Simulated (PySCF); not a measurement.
# C₄H₇Ga: core binding energies at several levels of theory

How much do the core binding energies of C₄H₇Ga (`CC#C[CH2][GaH2]`) depend on the level of theory, and what does each level cost?

Computed with PySCF 2.14.0, with density-fitted response routines of our own, on a single molecule in the gas phase. Atoms count from 0, in the outputs and in this text.

**1. The molecule as given**

12 atoms, charge 0, multiplicity 1; geometry from: GFN2-xTB. The atoms were then displaced at random by about 0.01 Å, so the start is not that level's minimum.

Bonds of the start (Å): C0–C1 1.43, C1–C2 1.19, C2–C3 1.50, C3–Ga4 2.03, C0–H5 1.11, C0–H6 1.07, C0–H7 1.10, C3–H8 1.07, C3–H9 1.10, Ga4–H10 1.59, Ga4–H11 1.58.

**2. Geometry optimisation at PBE0-D3(BJ)/def2-SVP**

Job settings and geometry (Å):

```
{"job": {"xc": "PBE0", "basis": "def2-SVP", "d3": "d3bj", "grid": 1, "shake": 0.01, "kind": "geom"}, "charge": 0, "multiplicity": 1}
C     -2.513470    -0.556350     0.341610
C     -1.211440     0.000710     0.117580
C     -0.148710     0.496730    -0.091360
C      1.223700     1.054980    -0.310750
Ga     2.521290    -0.364630     0.342020
H     -3.150980    -0.382420    -0.554690
H     -2.467360    -1.598440     0.557650
H     -2.992370    -0.017260     1.172060
H      1.336000     1.274210    -1.354410
H      1.304490     1.993390     0.253270
H      4.101210    -0.216230     0.279920
H      2.037340    -1.712950     1.002800
```

Started as:

```bash
OMP_NUM_THREADS=1 python probes_run.py task.json out
```

One launch serves the whole session: the jobs run in the order shown.

Output:

```text
step   0  E = -2080.60042661  max force = 0.067311
step   1  E = -2080.60746481  max force = 0.012356
step   2  E = -2080.60819033  max force = 0.005664
step   3  E = -2080.60834805  max force = 0.000923
step   4  E = -2080.60836520  max force = 0.000635
step   5  E = -2080.60837142  max force = 0.000348
optimisation converged
```

Wall time 35 s (1 thread of Arm Neoverse V2, shared host); peak memory 0.51 GiB.

Along the way:

```tsv
step	energy from step 0 (eV)	largest force component (eV/Å)
0	0.0000	3.4613
1	-0.1915	0.6354
2	-0.2113	0.2913
3	-0.2156	0.0475
4	-0.2160	0.0327
5	-0.2162	0.0179
```

Close pairs (by a distance rule), those that changed most:

```tsv
bond	before (Å)	after (Å)	change (Å)
C2–C3	1.498	1.447	-0.051
C3–Ga4	2.031	1.990	-0.041
C0–H6	1.065	1.102	+0.037
C3–H8	1.072	1.105	+0.033
C1–C2	1.191	1.214	+0.023
C0–C1	1.434	1.455	+0.021
Ga4–H10	1.588	1.576	-0.012
C0–H5	1.114	1.102	-0.012
```

The final coordinates are the input of the step that follows.

```tsv
at the end point	value
point group (found at 0.08 Å tolerance)	C1
rotational constants (GHz, main isotopes)	11.997, 1.071, 0.996
dipole moment (D)	0.23
```

**3. Core-electron binding energies: SCAN, X2C**

Job settings and geometry (Å):

```
{"job": {"kind": "xps"}, "charge": 0, "multiplicity": 1}
C     -2.602437    -0.506750     0.325953
C     -1.257500     0.007260     0.118699
C     -0.141314     0.451127    -0.060057
C      1.211053     0.929371    -0.250410
Ga     2.613243    -0.350140     0.345857
H     -3.229562    -0.361228    -0.568172
H     -2.594244    -1.584627     0.555074
H     -3.098993     0.006243     1.164991
H      1.415268     1.161886    -1.311530
H      1.388005     1.874463     0.295383
H      4.119948     0.061194     0.133794
H      2.216440    -1.717130     1.006229
```

Method: delta-SCF UKS SCAN, pcX-2 on the ionised atom, pcseg-1 elsewhere, spin-free X2C.

Output:

```text
ground state, core basis on atom 0 (C), 149 functions
  cycle   1  E = -2096.14008026  |g| = 4.97e-01
  cycle   2  E = -2096.10246599  |g| = 5.93e-01
  cycle   3  E = -2096.21092171  |g| = 6.39e-02
  cycle   4  E = -2096.21177720  |g| = 4.64e-02
  cycle   5  E = -2096.21226808  |g| = 2.05e-02
  cycle   6  E = -2096.21237331  |g| = 4.97e-03
  cycle   7  E = -2096.21237900  |g| = 7.40e-04
  cycle   8  E = -2096.21237669  |g| = 2.81e-04
  E(ground) = -2096.47566799 Eh
hole in C 1s of atom 0
  cycle   1  E = -2084.95249625  |g| = 1.50e+00
  cycle   2  E = -2083.70327509  |g| = 2.05e+00
  cycle   3  E = -2085.19837746  |g| = 7.35e-01
  cycle   4  E = -2085.33247930  |g| = 5.70e-01
  cycle   5  E = -2085.50594251  |g| = 6.70e-02
  cycle   6  E = -2085.50781448  |g| = 2.63e-02
  cycle   7  E = -2085.50823016  |g| = 9.24e-03
  cycle   8  E = -2085.50830577  |g| = 3.71e-03
  cycle   9  E = -2085.50833147  |g| = 2.55e-03
  cycle  10  E = -2085.50835232  |g| = 1.64e-03
  cycle  11  E = -2085.50835994  |g| = 1.21e-03
  cycle  12  E = -2085.50836763  |g| = 7.29e-04
  cycle  13  E = -2085.50837105  |g| = 3.38e-04
  E(ion) = -2085.77112294 Eh   <S^2> = 0.7722   hole on atom = 1.000   binding energy = 291.286 eV
ground state, core basis on atom 1 (C), 149 functions
  cycle   1  E = -2096.21746555  |g| = 5.94e-02
  cycle   2  E = -2096.21714518  |g| = 4.20e-02
  cycle   3  E = -2096.21682592  |g| = 5.43e-02
  cycle   4  E = -2096.21755489  |g| = 1.06e-02
  cycle   5  E = -2096.21758583  |g| = 3.28e-04
  cycle   6  E = -2096.21758939  |g| = 1.26e-04
  E(ground) = -2096.48184358 Eh
hole in C 1s of atom 1
  cycle   1  E = -2084.99112170  |g| = 1.51e+00
  cycle   2  E = -2082.02114027  |g| = 2.45e+00
  cycle   3  E = -2085.34544242  |g| = 5.61e-01
  cycle   4  E = -2085.45808342  |g| = 4.94e-01
  cycle   5  E = -2085.54194042  |g| = 2.67e-01
  cycle   6  E = -2085.57522035  |g| = 4.30e-02
  cycle   7  E = -2085.57642528  |g| = 1.62e-02
  cycle   8  E = -2085.57672429  |g| = 9.06e-03
  cycle   9  E = -2085.57688439  |g| = 5.86e-03
  cycle  10  E = -2085.57698092  |g| = 2.79e-03
  cycle  11  E = -2085.57699665  |g| = 1.36e-03
  cycle  12  E = -2085.57699815  |g| = 4.88e-04
  E(ion) = -2085.84011441 Eh   <S^2> = 0.8311   hole on atom = 1.000   binding energy = 289.576 eV
ground state, core basis on atom 2 (C), 149 functions
  cycle   1  E = -2096.21728676  |g| = 6.35e-02
  cycle   2  E = -2096.21590399  |g| = 7.94e-02
  cycle   3  E = -2096.21685914  |g| = 5.07e-02
  cycle   4  E = -2096.21750984  |g| = 8.84e-03
  cycle   5  E = -2096.21752831  |g| = 6.04e-04
  cycle   6  E = -2096.21752890  |g| = 2.15e-04
  E(ground) = -2096.48175422 Eh
hole in C 1s of atom 2
  cycle   1  E = -2084.98799200  |g| = 1.51e+00
  cycle   2  E = -2083.78673131  |g| = 2.07e+00
  cycle   3  E = -2085.30768910  |g| = 7.33e-01
  cycle   4  E = -2085.45727709  |g| = 4.46e-01
  cycle   5  E = -2085.55894886  |g| = 1.23e-01
  cycle   6  E = -2085.56789909  |g| = 2.78e-02
  cycle   7  E = -2085.56849937  |g| = 1.27e-02
  cycle   8  E = -2085.56878340  |g| = 7.55e-03
  cycle   9  E = -2085.56898234  |g| = 4.58e-03
  cycle  10  E = -2085.56904078  |g| = 2.86e-03
  cycle  11  E = -2085.56904907  |g| = 1.00e-03
  cycle  12  E = -2085.56904918  |g| = 4.27e-04
  E(ion) = -2085.83227196 Eh   <S^2> = 0.8414   hole on atom = 1.000   binding energy = 289.787 eV
ground state, core basis on atom 3 (C), 149 functions
  cycle   1  E = -2096.21396813  |g| = 5.97e-02
  cycle   2  E = -2096.21338618  |g| = 5.20e-02
  cycle   3  E = -2096.21326117  |g| = 5.62e-02
  cycle   4  E = -2096.21406975  |g| = 1.04e-02
  cycle   5  E = -2096.21409977  |g| = 6.44e-04
  cycle   6  E = -2096.21410153  |g| = 1.60e-04
  E(ground) = -2096.47733810 Eh
hole in C 1s of atom 3
  cycle   1  E = -2084.95325826  |g| = 1.51e+00
  cycle   2  E = -2084.00713650  |g| = 1.94e+00
  cycle   3  E = -2085.30976397  |g| = 6.61e-01
  cycle   4  E = -2085.39081846  |g| = 5.16e-01
  cycle   5  E = -2085.53306167  |g| = 7.30e-02
  cycle   6  E = -2085.53511748  |g| = 2.38e-02
  cycle   7  E = -2085.53545595  |g| = 6.90e-03
  cycle   8  E = -2085.53549995  |g| = 2.92e-03
  cycle   9  E = -2085.53551396  |g| = 2.03e-03
  cycle  10  E = -2085.53552424  |g| = 1.28e-03
  cycle  11  E = -2085.53553384  |g| = 8.48e-04
  cycle  12  E = -2085.53553759  |g| = 4.88e-04
  E(ion) = -2085.79817348 Eh   <S^2> = 0.7722   hole on atom = 1.000   binding energy = 290.595 eV
```

It took 26 s on 1 thread of Arm Neoverse V2, shared host; peak memory 0.51 GiB.

Binding energies by hole, beside the orbital energy of the ground state; the difference holds orbital relaxation and, for a density functional, its self-interaction error:

```tsv
hole	stands for	environment	ΔSCF (eV)	−ε (eV)	⟨S²⟩
C1s on C0	C0	propargylic methyl carbon	291.29	274.1	0.772
C1s on C1	C1	alkyne carbon	289.58	273.1	0.831
C1s on C2	C2	alkyne carbon	289.79	273.2	0.841
C1s on C3	C3	propargylic sp3 CH2 bonded to Ga	290.59	274.1	0.772
```

**4. Core-electron binding energies: B3LYP, X2C**

The job, as its differences from that of step 3:

```diff
@@ -1,2 +1,2 @@
-{"job": {"kind": "xps"}, "charge": 0, "multiplicity": 1}
+{"job": {"kind": "xps", "xc": "B3LYP"}, "charge": 0, "multiplicity": 1}
 C     -2.602437    -0.506750     0.325953
```

With the program's defaults for keys left out, this is: delta-SCF UKS B3LYP, pcX-2 on the ionised atom, pcseg-1 elsewhere, spin-free X2C.

Output:

```text
ground state, core basis on atom 0 (C), 149 functions
  cycle   1  E = -2096.39009281  |g| = 4.11e-01
  cycle   2  E = -2096.38249372  |g| = 4.36e-01
  cycle   3  E = -2096.43936113  |g| = 4.55e-02
  cycle   4  E = -2096.43978214  |g| = 2.80e-02
  cycle   5  E = -2096.43995020  |g| = 1.35e-02
  cycle   6  E = -2096.43999224  |g| = 3.39e-03
  cycle   7  E = -2096.43999474  |g| = 3.89e-04
  E(ground) = -2096.44314384 Eh
hole in C 1s of atom 0
  cycle   1  E = -2085.18416737  |g| = 1.51e+00
  cycle   2  E = -2084.68798719  |g| = 1.68e+00
  cycle   3  E = -2085.61429438  |g| = 4.93e-01
  cycle   4  E = -2085.64911002  |g| = 4.03e-01
  cycle   5  E = -2085.73187570  |g| = 3.41e-02
  cycle   6  E = -2085.73234295  |g| = 1.38e-02
  cycle   7  E = -2085.73246262  |g| = 1.94e-03
  cycle   8  E = -2085.73246518  |g| = 1.20e-03
  cycle   9  E = -2085.73246606  |g| = 5.59e-04
  cycle  10  E = -2085.73246618  |g| = 1.86e-04
  E(ion) = -2085.73559230 Eh   <S^2> = 0.7595   hole on atom = 1.000   binding energy = 291.367 eV
ground state, core basis on atom 1 (C), 149 functions
  cycle   1  E = -2096.44508329  |g| = 4.43e-02
  cycle   2  E = -2096.44492869  |g| = 3.06e-02
  cycle   3  E = -2096.44488913  |g| = 3.30e-02
  cycle   4  E = -2096.44515025  |g| = 5.60e-03
  cycle   5  E = -2096.44515648  |g| = 2.28e-04
  E(ground) = -2096.44832524 Eh
hole in C 1s of atom 1
  cycle   1  E = -2085.22164715  |g| = 1.52e+00
  cycle   2  E = -2084.13255658  |g| = 2.04e+00
  cycle   3  E = -2085.65269763  |g| = 5.47e-01
  cycle   4  E = -2085.73976535  |g| = 3.29e-01
  cycle   5  E = -2085.79271206  |g| = 7.96e-02
  cycle   6  E = -2085.79628439  |g| = 2.46e-02
  cycle   7  E = -2085.79659903  |g| = 4.92e-03
  cycle   8  E = -2085.79664946  |g| = 2.57e-03
  cycle   9  E = -2085.79667065  |g| = 1.31e-03
  cycle  10  E = -2085.79667590  |g| = 3.82e-04
  E(ion) = -2085.79985727 Eh   <S^2> = 0.7786   hole on atom = 1.000   binding energy = 289.760 eV
ground state, core basis on atom 2 (C), 149 functions
  cycle   1  E = -2096.44504273  |g| = 4.68e-02
  cycle   2  E = -2096.44448681  |g| = 5.28e-02
  cycle   3  E = -2096.44493941  |g| = 3.08e-02
  cycle   4  E = -2096.44517175  |g| = 3.97e-03
  cycle   5  E = -2096.44517515  |g| = 1.97e-04
  E(ground) = -2096.44835066 Eh
hole in C 1s of atom 2
  cycle   1  E = -2085.21868845  |g| = 1.52e+00
  cycle   2  E = -2084.23260507  |g| = 2.00e+00
  cycle   3  E = -2085.60873719  |g| = 6.27e-01
  cycle   4  E = -2085.72370890  |g| = 3.50e-01
  cycle   5  E = -2085.78592389  |g| = 6.80e-02
  cycle   6  E = -2085.78847789  |g| = 1.61e-02
  cycle   7  E = -2085.78864906  |g| = 5.23e-03
  cycle   8  E = -2085.78870295  |g| = 2.65e-03
  cycle   9  E = -2085.78872943  |g| = 1.62e-03
  cycle  10  E = -2085.78873366  |g| = 4.55e-04
  E(ion) = -2085.79192869 Eh   <S^2> = 0.7802   hole on atom = 1.000   binding energy = 289.976 eV
ground state, core basis on atom 3 (C), 149 functions
  cycle   1  E = -2096.44127713  |g| = 4.27e-02
  cycle   2  E = -2096.44124742  |g| = 1.85e-02
  cycle   3  E = -2096.44127642  |g| = 1.49e-02
  cycle   4  E = -2096.44133016  |g| = 1.47e-03
  cycle   5  E = -2096.44133010  |g| = 4.77e-04
  E(ground) = -2096.44449610 Eh
hole in C 1s of atom 3
  cycle   1  E = -2085.18717751  |g| = 1.52e+00
  cycle   2  E = -2084.46499921  |g| = 1.85e+00
  cycle   3  E = -2085.63471831  |g| = 5.10e-01
  cycle   4  E = -2085.66778820  |g| = 4.29e-01
  cycle   5  E = -2085.76043476  |g| = 4.50e-02
  cycle   6  E = -2085.76127962  |g| = 1.42e-02
  cycle   7  E = -2085.76140053  |g| = 2.11e-03
  cycle   8  E = -2085.76140282  |g| = 9.91e-04
  cycle   9  E = -2085.76140425  |g| = 4.93e-04
  E(ion) = -2085.76460518 Eh   <S^2> = 0.7602   hole on atom = 1.000   binding energy = 290.615 eV
```

Wall time 33 s (1 thread of Arm Neoverse V2, shared host); peak memory 0.62 GiB.

The holes in one table. −ε is the ground-state orbital energy:

```tsv
hole	stands for	environment	ΔSCF (eV)	−ε (eV)	⟨S²⟩
C1s on C0	C0	propargylic methyl carbon	291.37	277.4	0.760
C1s on C1	C1	alkyne carbon	289.76	276.5	0.779
C1s on C2	C2	alkyne carbon	289.98	276.6	0.780
C1s on C3	C3	propargylic sp3 CH2 bonded to Ga	290.61	277.3	0.760
```

**5. X-ray photoelectron lines: PBE0, X2C**

The job, as its differences from that of step 4:

```diff
@@ -1,2 +1,2 @@
-{"job": {"kind": "xps", "xc": "B3LYP"}, "charge": 0, "multiplicity": 1}
+{"job": {"kind": "xps", "xc": "PBE0"}, "charge": 0, "multiplicity": 1}
 C     -2.602437    -0.506750     0.325953
```

Method: delta-SCF UKS PBE0, pcX-2 on the ionised atom, pcseg-1 elsewhere, spin-free X2C.

Output:

```text
ground state, core basis on atom 0 (C), 149 functions
  cycle   1  E = -2095.88274691  |g| = 3.63e-01
  cycle   2  E = -2095.88629426  |g| = 3.42e-01
  cycle   3  E = -2095.92146917  |g| = 3.54e-02
  cycle   4  E = -2095.92177060  |g| = 1.78e-02
  cycle   5  E = -2095.92182979  |g| = 1.02e-02
  cycle   6  E = -2095.92185470  |g| = 2.56e-03
  cycle   7  E = -2095.92185567  |g| = 3.13e-04
  E(ground) = -2095.92490609 Eh
hole in C 1s of atom 0
  cycle   1  E = -2084.68797755  |g| = 1.51e+00
  cycle   2  E = -2084.33477601  |g| = 1.56e+00
  cycle   3  E = -2085.13430685  |g| = 4.56e-01
  cycle   4  E = -2085.17199452  |g| = 3.53e-01
  cycle   5  E = -2085.23473661  |g| = 2.83e-02
  cycle   6  E = -2085.23507452  |g| = 1.11e-02
  cycle   7  E = -2085.23515369  |g| = 2.02e-03
  cycle   8  E = -2085.23515738  |g| = 1.22e-03
  cycle   9  E = -2085.23516023  |g| = 5.85e-04
  cycle  10  E = -2085.23516181  |g| = 1.95e-04
  E(ion) = -2085.23818811 Eh   <S^2> = 0.7625   hole on atom = 1.000   binding energy = 290.800 eV
ground state, core basis on atom 1 (C), 149 functions
  cycle   1  E = -2095.92725736  |g| = 5.99e-02
  cycle   2  E = -2095.92719607  |g| = 2.30e-02
  cycle   3  E = -2095.92707311  |g| = 3.22e-02
  cycle   4  E = -2095.92731575  |g| = 6.08e-03
  cycle   5  E = -2095.92732617  |g| = 1.36e-04
  E(ground) = -2095.93039771 Eh
hole in C 1s of atom 1
  cycle   1  E = -2084.72299391  |g| = 1.52e+00
  cycle   2  E = -2083.83657245  |g| = 1.91e+00
  cycle   3  E = -2085.16257353  |g| = 5.33e-01
  cycle   4  E = -2085.25420998  |g| = 2.89e-01
  cycle   5  E = -2085.29514513  |g| = 6.57e-02
  cycle   6  E = -2085.29763243  |g| = 1.98e-02
  cycle   7  E = -2085.29787720  |g| = 5.82e-03
  cycle   8  E = -2085.29796523  |g| = 3.30e-03
  cycle   9  E = -2085.29801401  |g| = 1.51e-03
  cycle  10  E = -2085.29801910  |g| = 4.20e-04
  E(ion) = -2085.30110329 Eh   <S^2> = 0.7927   hole on atom = 1.000   binding energy = 289.238 eV
ground state, core basis on atom 2 (C), 149 functions
  cycle   1  E = -2095.92712656  |g| = 6.26e-02
  cycle   2  E = -2095.92653979  |g| = 5.46e-02
  cycle   3  E = -2095.92680447  |g| = 4.36e-02
  cycle   4  E = -2095.92727637  |g| = 1.91e-03
  cycle   5  E = -2095.92727863  |g| = 1.64e-04
  E(ground) = -2095.93037394 Eh
hole in C 1s of atom 2
  cycle   1  E = -2084.71961554  |g| = 1.52e+00
  cycle   2  E = -2083.90660594  |g| = 1.88e+00
  cycle   3  E = -2085.13364217  |g| = 5.93e-01
  cycle   4  E = -2085.24439293  |g| = 2.92e-01
  cycle   5  E = -2085.28739165  |g| = 6.08e-02
  cycle   6  E = -2085.28944567  |g| = 1.48e-02
  cycle   7  E = -2085.28962612  |g| = 6.15e-03
  cycle   8  E = -2085.28972566  |g| = 3.55e-03
  cycle   9  E = -2085.28978411  |g| = 1.58e-03
  cycle  10  E = -2085.28978907  |g| = 5.29e-04
  cycle  11  E = -2085.28978965  |g| = 1.61e-04
  E(ion) = -2085.29290292 Eh   <S^2> = 0.7965   hole on atom = 1.000   binding energy = 289.460 eV
ground state, core basis on atom 3 (C), 149 functions
  cycle   1  E = -2095.92359999  |g| = 5.85e-02
  cycle   2  E = -2095.92358357  |g| = 1.70e-02
  cycle   3  E = -2095.92357685  |g| = 1.79e-02
  cycle   4  E = -2095.92364693  |g| = 4.29e-03
  cycle   5  E = -2095.92365258  |g| = 2.45e-04
  E(ground) = -2095.92672989 Eh
hole in C 1s of atom 3
  cycle   1  E = -2084.68876900  |g| = 1.52e+00
  cycle   2  E = -2084.13135458  |g| = 1.72e+00
  cycle   3  E = -2085.15180724  |g| = 4.77e-01
  cycle   4  E = -2085.19094078  |g| = 3.76e-01
  cycle   5  E = -2085.26157284  |g| = 3.78e-02
  cycle   6  E = -2085.26217633  |g| = 1.14e-02
  cycle   7  E = -2085.26225566  |g| = 2.09e-03
  cycle   8  E = -2085.26226132  |g| = 1.05e-03
  cycle   9  E = -2085.26226390  |g| = 5.22e-04
  cycle  10  E = -2085.26226366  |g| = 1.84e-04
  E(ion) = -2085.26536753 Eh   <S^2> = 0.7636   hole on atom = 1.000   binding energy = 290.110 eV
```

It took 33 s on 1 thread of Arm Neoverse V2, shared host; peak memory 0.57 GiB.

Binding energies by hole, beside the orbital energy of the ground state; the difference holds orbital relaxation and, for a density functional, its self-interaction error:

```tsv
hole	stands for	environment	ΔSCF (eV)	−ε (eV)	⟨S²⟩
C1s on C0	C0	propargylic methyl carbon	290.80	278.7	0.763
C1s on C1	C1	alkyne carbon	289.24	277.9	0.793
C1s on C2	C2	alkyne carbon	289.46	278.0	0.796
C1s on C3	C3	propargylic sp3 CH2 bonded to Ga	290.11	278.7	0.764
```

(Part 1 of 3 ends here.)
